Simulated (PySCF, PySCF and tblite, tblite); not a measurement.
# C₂H₁₅N₃Si₄: conformers and averaged spectra, part 3 of 4

PySCF and tblite. Atoms count from 0. Earlier steps stand in the parts before.

## 8. Shieldings, conformer 2: B97-2/pcSseg-1 in water

What the job is given:

```
{"job": {"xc": "B97-2", "basis": "pcSseg-1", "solvent": "water", "kind": "nmr", "pop": false}, "charge": 0, "multiplicity": 1}
C     -2.639881     1.118564    -0.911414
Si    -1.333939    -0.092802    -0.260725
C     -1.882996    -1.907247    -0.453615
N     -0.995413     0.266914     1.403251
Si     0.390464    -0.280339     2.266171
N      1.477573    -0.888170     1.073021
Si     1.716099    -0.343906    -0.558639
Si     3.206943     1.403013    -0.736732
N      0.158562     0.170640    -1.106241
H     -3.578781     0.990552    -0.385083
H     -2.329500     2.150606    -0.792415
H     -2.831335     0.947397    -1.964528
H     -1.103766    -2.561395    -0.075820
H     -2.792279    -2.118483     0.101631
H     -2.061718    -2.169294    -1.492279
H     -1.696430     0.748158     1.937396
H      0.938745     0.865991     3.009511
H      0.089811    -1.403352     3.166374
H      2.216303    -1.465196     1.437200
H      2.092571    -1.586414    -1.275032
H      2.957368     2.563644     0.128986
H      4.583413     0.986664    -0.427349
H      3.283857     1.952773    -2.099500
H      0.122595     0.671446    -1.976611
```

What it wrote:

```text
coarse grid: 21160 points
cycle   1  E = -1407.3627350140  dE =  7.272e-01  |g| = 8.373e-01  |ddm| = 4.537e+00
cycle   2  E = -1407.2337014820  dE =  1.290e-01  |g| = 1.123e+00  |ddm| = 1.792e+00
cycle   3  E = -1407.5155039300  dE = -2.818e-01  |g| = 1.077e-01  |ddm| = 1.195e+00
cycle   4  E = -1407.5181037296  dE = -2.600e-03  |g| = 3.412e-02  |ddm| = 1.333e-01
cycle   5  E = -1407.5183835096  dE = -2.798e-04  |g| = 5.655e-03  |ddm| = 3.080e-02
cycle   6  E = -1407.5183907117  dE = -7.202e-06  |g| = 2.385e-03  |ddm| = 8.781e-03
final grid: 183680 points
cycle   7  E = -1407.5442425046  dE = -6.859e-05  |g| = 6.512e-03  |ddm| = 3.415e-02
cycle   8  E = -1407.5442383521  dE =  4.153e-06  |g| = 6.860e-03  |ddm| = 9.509e-03
cycle   9  E = -1407.5442472307  dE = -8.879e-06  |g| = 1.723e-03  |ddm| = 6.962e-03
cycle  10  E = -1407.5442478144  dE = -5.837e-07  |g| = 1.740e-04  |ddm| = 1.483e-03
cycle  11  E = -1407.5442478213  dE = -6.872e-09  |g| = 6.152e-05  |ddm| = 2.659e-04
cycle  12  E = -1407.5442478222  dE = -8.786e-10  |g| = 1.825e-05  |ddm| = 7.064e-05
converged SCF energy = -1407.5442478222

GIAO shielding tensors (ppm)
atom      isotropic    diamagn.    paramagn.     s11        s22        s33       span
  0 C      185.919     255.855     -69.936    180.290    181.344    196.124     15.835
  1 Si     362.357     883.566    -521.209    352.177    354.978    379.916     27.739
  2 C      182.159     256.972     -74.813    174.432    180.567    191.476     17.044
  3 N      234.313     329.797     -95.484    203.112    233.589    266.237     63.125
  4 Si     393.492     881.974    -488.482    374.314    375.376    430.788     56.474
  5 N      248.544     327.530     -78.986    217.802    233.937    293.893     76.091
  6 Si     376.655     882.111    -505.455    347.377    378.684    403.905     56.528
  7 Si     477.450     880.953    -403.504    467.542    473.422    491.385     23.843
  8 N      230.602     331.662    -101.060    190.235    233.580    267.992     77.757
  9 H       31.724      30.121       1.603     27.442     29.082     38.648     11.207
 10 H       31.730      32.993      -1.263     27.315     29.620     38.254     10.939
 11 H       31.728      31.043       0.685     27.577     29.162     38.447     10.870
 12 H       31.282      34.346      -3.065     26.523     31.086     36.236      9.713
 13 H       31.696      30.669       1.027     27.818     28.754     38.515     10.697
 14 H       31.691      31.540       0.150     27.801     28.871     38.401     10.599
 15 H       31.363      33.479      -2.117     23.202     27.801     43.085     19.883
 16 H       26.415      30.621      -4.206     23.144     23.896     32.207      9.063
 17 H       26.515      29.951      -3.436     23.007     23.924     32.615      9.608
 18 H       31.732      31.233       0.499     23.728     27.015     44.452     20.724
 19 H       25.806      30.446      -4.640     22.727     23.536     31.155      8.428
 20 H       28.616      30.535      -1.919     25.334     27.416     33.099      7.764
 21 H       28.778      28.966      -0.188     25.440     26.448     34.445      9.005
 22 H       28.738      29.679      -0.942     25.186     26.902     34.125      8.940
 23 H       31.252      35.663      -4.410     22.804     28.947     42.006     19.202
```

It took 62 s on 1 thread of Arm Neoverse V1, shared host; peak memory 1.5 GiB.

In short: HOMO -6.48 eV, LUMO 0.13 eV; dipole 1.33 D.

## 9. Single-point energy, conformer 2: B3LYP/def2-SVP in water

The job, as its differences from that of step 8:

```diff
@@ -1,2 +1,2 @@
-{"job": {"xc": "B97-2", "basis": "pcSseg-1", "solvent": "water", "kind": "nmr", "pop": false}, "charge": 0, "multiplicity": 1}
+{"job": {"xc": "B3LYP", "basis": "def2-SVP", "solvent": "water", "kind": "sp"}, "charge": 0, "multiplicity": 1}
 C     -2.639881     1.118564    -0.911414
```

What it wrote:

```text
coarse grid: 21160 points
cycle   1  E = -1406.8179693049  dE =  7.396e-01  |g| = 9.042e-01  |ddm| = 4.843e+00
cycle   2  E = -1406.6285935582  dE =  1.894e-01  |g| = 1.264e+00  |ddm| = 2.226e+00
cycle   3  E = -1406.9990931481  dE = -3.705e-01  |g| = 1.236e-01  |ddm| = 1.469e+00
cycle   4  E = -1407.0025710615  dE = -3.478e-03  |g| = 4.253e-02  |ddm| = 1.672e-01
cycle   5  E = -1407.0030292822  dE = -4.582e-04  |g| = 6.561e-03  |ddm| = 4.338e-02
cycle   6  E = -1407.0030395719  dE = -1.029e-05  |g| = 2.934e-03  |ddm| = 1.118e-02
cycle   7  E = -1407.0030413660  dE = -1.794e-06  |g| = 8.617e-04  |ddm| = 3.356e-03
final grid: 183680 points
cycle   8  E = -1407.1788226024  dE = -3.629e-05  |g| = 6.355e-03  |ddm| = 3.479e-02
cycle   9  E = -1407.1788159399  dE =  6.663e-06  |g| = 8.351e-03  |ddm| = 1.547e-02
cycle  10  E = -1407.1788326476  dE = -1.671e-05  |g| = 8.124e-04  |ddm| = 8.522e-03
cycle  11  E = -1407.1788327980  dE = -1.505e-07  |g| = 1.513e-04  |ddm| = 8.678e-04
cycle  12  E = -1407.1788328033  dE = -5.311e-09  |g| = 4.553e-05  |ddm| = 2.098e-04
cycle  13  E = -1407.1788328039  dE = -5.539e-10  |g| = 1.447e-05  |ddm| = 7.125e-05
converged SCF energy = -1407.1788328039
```

It took 23 s on 1 thread of Arm Neoverse V1, shared host; peak memory 1 GiB.

Key values: HOMO -6.33 eV, LUMO 0.17 eV; dipole 1.49 D.

## 10. Shieldings, conformer 3: B97-2/pcSseg-1 in water

What the job is given:

```
{"job": {"xc": "B97-2", "basis": "pcSseg-1", "solvent": "water", "kind": "nmr", "pop": false}, "charge": 0, "multiplicity": 1}
C     -1.840970     1.776578     0.823132
Si    -1.195473     0.320691    -0.218242
C     -2.497185    -0.203735    -1.510889
N     -0.786724    -0.969400     0.867814
Si     0.258292    -2.298692     0.533010
N      1.533269    -1.654163    -0.429486
Si     1.842738     0.021187    -0.766232
Si     2.950232     1.053445     0.974820
N      0.283071     0.735172    -1.022056
H     -1.115766     2.088423     1.567551
H     -2.057364     2.633851     0.194510
H     -2.757886     1.515495     1.341055
H     -3.435916    -0.478950    -1.039178
H     -2.708859     0.596013    -2.214291
H     -2.149456    -1.060394    -2.079725
H     -1.408963    -1.097155     1.646462
H      0.739135    -2.784768     1.834853
H     -0.390078    -3.376146    -0.232237
H      2.224246    -2.315196    -0.737684
H      2.510589     0.030051    -2.084853
H      4.316784     0.540797     1.171856
H      3.133084     2.499515     0.761843
H      2.304265     0.940126     2.289810
H      0.237200     1.507019    -1.664287
```

What it wrote:

```text
coarse grid: 21160 points
cycle   1  E = -1407.3633531413  dE =  7.128e-01  |g| = 8.370e-01  |ddm| = 4.536e+00
cycle   2  E = -1407.2350052430  dE =  1.283e-01  |g| = 1.121e+00  |ddm| = 1.772e+00
cycle   3  E = -1407.5161269160  dE = -2.811e-01  |g| = 1.087e-01  |ddm| = 1.187e+00
cycle   4  E = -1407.5187811196  dE = -2.654e-03  |g| = 3.394e-02  |ddm| = 1.343e-01
cycle   5  E = -1407.5190592166  dE = -2.781e-04  |g| = 5.551e-03  |ddm| = 3.084e-02
cycle   6  E = -1407.5190664058  dE = -7.189e-06  |g| = 2.275e-03  |ddm| = 8.613e-03
final grid: 183680 points
cycle   7  E = -1407.5450039524  dE = -6.377e-05  |g| = 6.268e-03  |ddm| = 2.954e-02
cycle   8  E = -1407.5450007503  dE =  3.202e-06  |g| = 6.248e-03  |ddm| = 8.805e-03
cycle   9  E = -1407.5450078190  dE = -7.069e-06  |g| = 1.777e-03  |ddm| = 6.434e-03
cycle  10  E = -1407.5450084502  dE = -6.312e-07  |g| = 1.544e-04  |ddm| = 1.566e-03
cycle  11  E = -1407.5450084556  dE = -5.343e-09  |g| = 5.496e-05  |ddm| = 2.442e-04
cycle  12  E = -1407.5450084563  dE = -6.930e-10  |g| = 1.747e-05  |ddm| = 6.542e-05
converged SCF energy = -1407.5450084563

GIAO shielding tensors (ppm)
atom      isotropic    diamagn.    paramagn.     s11        s22        s33       span
  0 C      182.258     256.866     -74.608    174.567    178.124    194.083     19.517
  1 Si     360.251     883.505    -523.254    334.784    361.831    384.140     49.356
  2 C      182.503     256.167     -73.665    174.602    179.745    193.161     18.559
  3 N      239.016     329.189     -90.173    213.032    241.370    262.646     49.614
  4 Si     393.994     881.903    -487.909    374.774    376.696    430.512     55.738
  5 N      241.690     327.691     -86.001    198.525    240.230    286.314     87.789
  6 Si     378.463     881.843    -503.380    352.554    389.572    393.261     40.707
  7 Si     475.943     881.513    -405.570    467.035    470.223    490.569     23.534
  8 N      227.395     331.420    -104.025    195.571    231.051    255.563     59.992
  9 H       31.737      34.433      -2.696     27.303     30.287     37.621     10.318
 10 H       31.730      31.607       0.123     27.989     29.041     38.159     10.169
 11 H       31.728      31.263       0.465     27.664     29.049     38.472     10.809
 12 H       31.769      30.518       1.251     27.795     29.017     38.494     10.699
 13 H       31.671      31.044       0.626     27.673     29.161     38.179     10.506
 14 H       31.569      32.936      -1.368     27.138     30.343     37.225     10.086
 15 H       31.381      34.122      -2.741     23.556     27.742     42.845     19.288
 16 H       26.580      30.231      -3.651     23.237     23.880     32.623      9.386
 17 H       26.413      30.067      -3.654     22.984     23.990     32.264      9.280
 18 H       31.481      30.413       1.068     23.125     26.853     44.464     21.340
 19 H       26.155      29.617      -3.462     23.083     23.503     31.881      8.798
 20 H       28.688      29.261      -0.573     25.259     26.309     34.496      9.237
 21 H       28.682      30.016      -1.334     25.279     26.787     33.981      8.702
 22 H       28.533      31.386      -2.854     25.215     28.064     32.319      7.103
 23 H       31.320      34.666      -3.346     23.285     28.190     42.485     19.200
```

It took 61 s on 1 thread of Arm Neoverse V1, shared host; peak memory 1.5 GiB.

In short: HOMO -6.47 eV, LUMO 0.21 eV; dipole 1.51 D.

## 11. Single-point energy, conformer 3: B3LYP/def2-SVP in water

The job, as its differences from that of step 10:

```diff
@@ -1,2 +1,2 @@
-{"job": {"xc": "B97-2", "basis": "pcSseg-1", "solvent": "water", "kind": "nmr", "pop": false}, "charge": 0, "multiplicity": 1}
+{"job": {"xc": "B3LYP", "basis": "def2-SVP", "solvent": "water", "kind": "sp"}, "charge": 0, "multiplicity": 1}
 C     -1.840970     1.776578     0.823132
```

What it wrote:

```text
coarse grid: 21160 points
cycle   1  E = -1406.8182686384  dE =  7.255e-01  |g| = 9.044e-01  |ddm| = 4.834e+00
cycle   2  E = -1406.6286794754  dE =  1.896e-01  |g| = 1.263e+00  |ddm| = 2.192e+00
cycle   3  E = -1406.9995879653  dE = -3.709e-01  |g| = 1.247e-01  |ddm| = 1.442e+00
cycle   4  E = -1407.0031414183  dE = -3.553e-03  |g| = 4.232e-02  |ddm| = 1.664e-01
cycle   5  E = -1407.0035979468  dE = -4.565e-04  |g| = 6.352e-03  |ddm| = 4.354e-02
cycle   6  E = -1407.0036080461  dE = -1.010e-05  |g| = 2.749e-03  |ddm| = 1.076e-02
cycle   7  E = -1407.0036096021  dE = -1.556e-06  |g| = 8.777e-04  |ddm| = 3.238e-03
final grid: 183680 points
cycle   8  E = -1407.1793706555  dE = -2.936e-05  |g| = 6.276e-03  |ddm| = 2.564e-02
cycle   9  E = -1407.1793637455  dE =  6.910e-06  |g| = 8.390e-03  |ddm| = 1.532e-02
cycle  10  E = -1407.1793803630  dE = -1.662e-05  |g| = 7.932e-04  |ddm| = 8.595e-03
cycle  11  E = -1407.1793805099  dE = -1.469e-07  |g| = 1.356e-04  |ddm| = 8.276e-04
cycle  12  E = -1407.1793805143  dE = -4.395e-09  |g| = 4.177e-05  |ddm| = 2.000e-04
cycle  13  E = -1407.1793805147  dE = -4.784e-10  |g| = 1.353e-05  |ddm| = 6.600e-05
converged SCF energy = -1407.1793805147
```

It took 23 s on 1 thread of Arm Neoverse V1, shared host; peak memory 1 GiB.

This run: HOMO -6.33 eV, LUMO 0.27 eV; dipole 1.63 D.

## 12. Shieldings, conformer 4: B97-2/pcSseg-1 in water

What the job is given:

```
{"job": {"xc": "B97-2", "basis": "pcSseg-1", "solvent": "water", "kind": "nmr", "pop": false}, "charge": 0, "multiplicity": 1}
C     -2.357489     0.483818     1.863803
Si    -1.320339     0.235029     0.295769
C     -2.079352     1.105775    -1.216445
N     -1.151687    -1.471198     0.007566
Si     0.041128    -2.225183    -0.981647
N      1.410455    -1.172518    -1.012535
Si     1.583228     0.480694    -0.504704
Si     3.576553     0.764099     0.598116
N      0.268478     0.885217     0.545381
H     -2.417725     1.534575     2.122993
H     -3.369791     0.125645     1.714441
H     -1.940545    -0.046786     2.712784
H     -2.149139     2.178849    -1.069085
H     -1.462907     0.931265    -2.092127
H     -3.076943     0.736227    -1.434966
H     -1.912588    -2.062725     0.291945
H      0.421039    -3.494148    -0.346167
H     -0.450854    -2.442373    -2.354263
H      2.206545    -1.560384    -1.490444
H      1.379103     1.322931    -1.705988
H      3.832134     2.171421     0.929233
H      3.738009     0.042991     1.868637
H      4.722271     0.351350    -0.223400
H      0.498681     1.145192     1.488657
```

What it wrote:

```text
coarse grid: 21160 points
cycle   1  E = -1407.3602612775  dE =  7.307e-01  |g| = 8.364e-01  |ddm| = 4.533e+00
cycle   2  E = -1407.2402891194  dE =  1.200e-01  |g| = 1.107e+00  |ddm| = 1.752e+00
cycle   3  E = -1407.5128697901  dE = -2.726e-01  |g| = 1.007e-01  |ddm| = 1.143e+00
cycle   4  E = -1407.5151023068  dE = -2.233e-03  |g| = 3.365e-02  |ddm| = 1.265e-01
cycle   5  E = -1407.5153769038  dE = -2.746e-04  |g| = 4.645e-03  |ddm| = 2.945e-02
cycle   6  E = -1407.5153821397  dE = -5.236e-06  |g| = 1.700e-03  |ddm| = 7.628e-03
final grid: 183680 points
cycle   7  E = -1407.5410791408  dE = -6.583e-05  |g| = 5.748e-03  |ddm| = 2.783e-02
cycle   8  E = -1407.5410782923  dE =  8.485e-07  |g| = 4.657e-03  |ddm| = 6.944e-03
cycle   9  E = -1407.5410818485  dE = -3.556e-06  |g| = 1.727e-03  |ddm| = 5.269e-03
cycle  10  E = -1407.5410824602  dE = -6.117e-07  |g| = 1.893e-04  |ddm| = 1.543e-03
cycle  11  E = -1407.5410824682  dE = -8.004e-09  |g| = 6.318e-05  |ddm| = 2.620e-04
cycle  12  E = -1407.5410824691  dE = -8.431e-10  |g| = 2.232e-05  |ddm| = 7.010e-05
converged SCF energy = -1407.5410824691

GIAO shielding tensors (ppm)
atom      isotropic    diamagn.    paramagn.     s11        s22        s33       span
  0 C      185.862     255.698     -69.836    180.069    181.227    196.289     16.220
  1 Si     362.221     883.696    -521.474    350.148    357.650    378.866     28.718
  2 C      185.086     257.103     -72.018    173.741    187.203    194.312     20.571
  3 N      235.380     329.386     -94.006    210.855    230.948    264.336     53.482
  4 Si     393.268     881.574    -488.307    370.864    380.290    428.649     57.784
  5 N      243.252     328.208     -84.957    215.545    224.215    289.995     74.451
  6 Si     382.799     882.933    -500.134    358.731    391.201    398.465     39.734
  7 Si     472.929     880.693    -407.764    457.395    470.324    491.070     33.676
  8 N      230.880     332.498    -101.618    205.856    235.071    251.714     45.858
  9 H       31.755      31.145       0.610     27.554     29.150     38.562     11.008
 10 H       31.680      29.941       1.738     27.379     29.089     38.570     11.192
 11 H       31.687      32.697      -1.010     27.348     29.533     38.181     10.833
 12 H       31.779      31.846      -0.066     27.702     28.901     38.734     11.032
 13 H       31.166      34.595      -3.429     26.528     30.624     36.347      9.819
 14 H       31.755      30.668       1.087     27.839     28.836     38.591     10.752
 15 H       31.413      32.777      -1.365     23.337     27.872     43.029     19.693
 16 H       26.582      29.901      -3.318     23.068     24.045     32.634      9.566
 17 H       26.254      29.891      -3.637     22.800     23.907     32.055      9.255
 18 H       32.061      31.174       0.887     23.403     28.329     44.451     21.048
 19 H       25.885      31.887      -6.002     22.997     24.244     30.412      7.416
 20 H       28.752      29.378      -0.626     25.249     26.614     34.393      9.144
 21 H       28.590      30.098      -1.508     25.320     27.015     33.434      8.114
 22 H       28.690      29.013      -0.322     25.198     26.576     34.297      9.098
 23 H       30.341      36.556      -6.215     22.128     28.903     39.993     17.865
```

Run time: 61 s. Hardware: 1 thread of Arm Neoverse V1, shared host; peak memory 1.5 GiB.

This run: HOMO -6.65 eV, LUMO 0.08 eV; dipole 1.63 D.

## 13. Single-point energy, conformer 4: B3LYP/def2-SVP in water

The job, as its differences from that of step 12:

```diff
@@ -1,2 +1,2 @@
-{"job": {"xc": "B97-2", "basis": "pcSseg-1", "solvent": "water", "kind": "nmr", "pop": false}, "charge": 0, "multiplicity": 1}
+{"job": {"xc": "B3LYP", "basis": "def2-SVP", "solvent": "water", "kind": "sp"}, "charge": 0, "multiplicity": 1}
 C     -2.357489     0.483818     1.863803
```

What it wrote:

```text
coarse grid: 21160 points
cycle   1  E = -1406.8154627497  dE =  7.431e-01  |g| = 9.032e-01  |ddm| = 4.837e+00
cycle   2  E = -1406.6397684665  dE =  1.757e-01  |g| = 1.242e+00  |ddm| = 2.248e+00
cycle   3  E = -1406.9964699454  dE = -3.567e-01  |g| = 1.147e-01  |ddm| = 1.468e+00
cycle   4  E = -1406.9994093370  dE = -2.939e-03  |g| = 4.139e-02  |ddm| = 1.602e-01
cycle   5  E = -1406.9998481021  dE = -4.388e-04  |g| = 5.160e-03  |ddm| = 4.146e-02
cycle   6  E = -1406.9998551965  dE = -7.094e-06  |g| = 2.037e-03  |ddm| = 9.458e-03
final grid: 183680 points
cycle   7  E = -1407.1753605259  dE = -3.039e-05  |g| = 6.539e-03  |ddm| = 2.595e-02
cycle   8  E = -1407.1753534083  dE =  7.118e-06  |g| = 8.665e-03  |ddm| = 1.635e-02
cycle   9  E = -1407.1753711335  dE = -1.773e-05  |g| = 8.082e-04  |ddm| = 9.132e-03
cycle  10  E = -1407.1753712853  dE = -1.519e-07  |g| = 1.344e-04  |ddm| = 8.716e-04
cycle  11  E = -1407.1753712894  dE = -4.025e-09  |g| = 5.370e-05  |ddm| = 2.002e-04
cycle  12  E = -1407.1753712901  dE = -7.476e-10  |g| = 1.381e-05  |ddm| = 7.027e-05
converged SCF energy = -1407.1753712901
```

Wall time 22 s (1 thread of Arm Neoverse V1, shared host); peak memory 0.98 GiB.

In short: HOMO -6.52 eV, LUMO 0.12 eV; dipole 1.75 D.

[end of part 3 of 4]
